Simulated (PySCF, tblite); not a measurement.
# C5H15BGeO: geometry, infrared bands and NMR shifts

What infrared bands and NMR shifts should C5H15BGeO (`C[O][GeH2][BH]C(C)(C)C`) show?

Programs: tblite 0.8.0 and PySCF 2.14.0, with density-fitted response routines of our own. Each step states its level of theory. These are calculated values for one molecule in the gas phase, unless marked as measured. Atoms count from 0, in the outputs and in this text.

## (1) Starting geometry

23 atoms, charge 0, multiplicity 1; geometry from: force field or distance geometry start.

Bonds of the start (Å): C0–O1 1.42, O1–Ge2 1.78, Ge2–B3 2.02, B3–C4 1.59, C4–C5 1.52, C4–C6 1.49, C4–C7 1.53, C0–H8 1.10, C0–H9 1.11, C0–H10 1.11, Ge2–H11 1.54, Ge2–H12 1.56, B3–H13 1.18, C5–H14 1.12, C5–H15 1.12, C5–H16 1.10, C6–H17 1.12, C6–H18 1.10, C6–H19 1.11, C7–H20 1.13, C7–H21 1.11, C7–H22 1.12.

## (2) Optimising the geometry with GFN2-xTB

Job settings and geometry (Å):

```
{"job": {"kind": "relax", "xc": "GFN2-xTB", "basis": "xTB"}, "charge": 0, "multiplicity": 1}
C      3.731300    -0.757700     0.200400
O      2.338900    -0.821200     0.449000
Ge     1.691000     0.673900    -0.276200
B     -0.187800     1.085000     0.353200
C     -1.395800     0.087600     0.103600
C     -2.547500     0.573000     0.961500
C     -1.100000    -1.329200     0.473100
C     -1.748100     0.228600    -1.375300
H      4.223100    -1.736400     0.239600
H      3.891800    -0.287900    -0.789900
H      4.225700    -0.076400     0.930300
H      1.771700     0.491700    -1.803600
H      2.623200     1.838800     0.170800
H     -0.464700     2.233500     0.416800
H     -2.228900     0.784700     2.009000
H     -3.253900    -0.288100     1.040800
H     -2.974300     1.451700     0.464400
H     -0.959700    -1.396200     1.581500
H     -0.218800    -1.670300    -0.085200
H     -1.940200    -1.993600     0.175800
H     -2.859900     0.343600    -1.514800
H     -1.331000    -0.594000    -1.988500
H     -1.291000     1.185600    -1.726300
```

Started as:

```console
OMP_NUM_THREADS=1 python probes_run.py task.json out
```

One launch serves the whole session: the jobs run in the order shown.

**Question.** This job is followed by: GFN2-xTB harmonic vibrations, gas phase; GIAO PBE0/pcSseg-1 NMR shielding, non-relativistic, gas phase. What will the session give for the following? strongest single infrared mode (GFN2-xTB); zero-point energy (GFN2-xTB); 13C shifts against TMS (PBE0/pcSseg-1, means over atoms taken as alike); 1H shifts against TMS (PBE0/pcSseg-1, means over atoms taken as alike); 17O shifts against H2O (PBE0/pcSseg-1); 73Ge shifts against GeMe4 (PBE0/pcSseg-1); 11B shifts against BF3·OEt2 (PBE0/pcSseg-1).

The runs gave:

```
                                                               quantity                       value
                              strongest single infrared mode (GFN2-xTB)       1836 cm⁻¹, 643 km/mol
                                           zero-point energy (GFN2-xTB)              117.1 kcal/mol
13C shifts against TMS (PBE0/pcSseg-1, means over atoms taken as alike)        59.3, 40.4, 27.9 ppm
 1H shifts against TMS (PBE0/pcSseg-1, means over atoms taken as alike)  9.57, 5.31, 3.77, 1.26 ppm
                                 17O shifts against H2O (PBE0/pcSseg-1)                   -18.3 ppm
                              73Ge shifts against GeMe4 (PBE0/pcSseg-1)                     -64 ppm
                            11B shifts against BF3·OEt2 (PBE0/pcSseg-1)                   111.9 ppm
```

Over 231 steps the energy fell by 0.881 eV; of the close pairs, C4–C6 changed most, 1.494 to 1.536 Å. All 63 modes are real, so the xTB geometry is a minimum. The strongest single mode, at 1836 cm⁻¹, moves mainly H12 and H11. GFN2-xTB is a fitted tight-binding method: band positions and strengths are rough. Its intensities can rank the bands wrongly. The most deshielded carbon is C0 (methyl carbon bonded to O), at 59.3 ppm: pulled downfield by the heteroatom. At PBE0/pcSseg-1: The widest tensor belongs to Ge2: span 599 ppm, with a paramagnetic part of -1362 ppm. Spin-orbit coupling is left out, which matters for shieldings and couplings at and beside the heavy atoms.

Wall times with 23 atoms in the input: PBE0/pcSseg-1 NMR shielding in PySCF, 1.8 min, on one thread of Arm Neoverse N1. The hosts were shared with other jobs, which can slow a run.
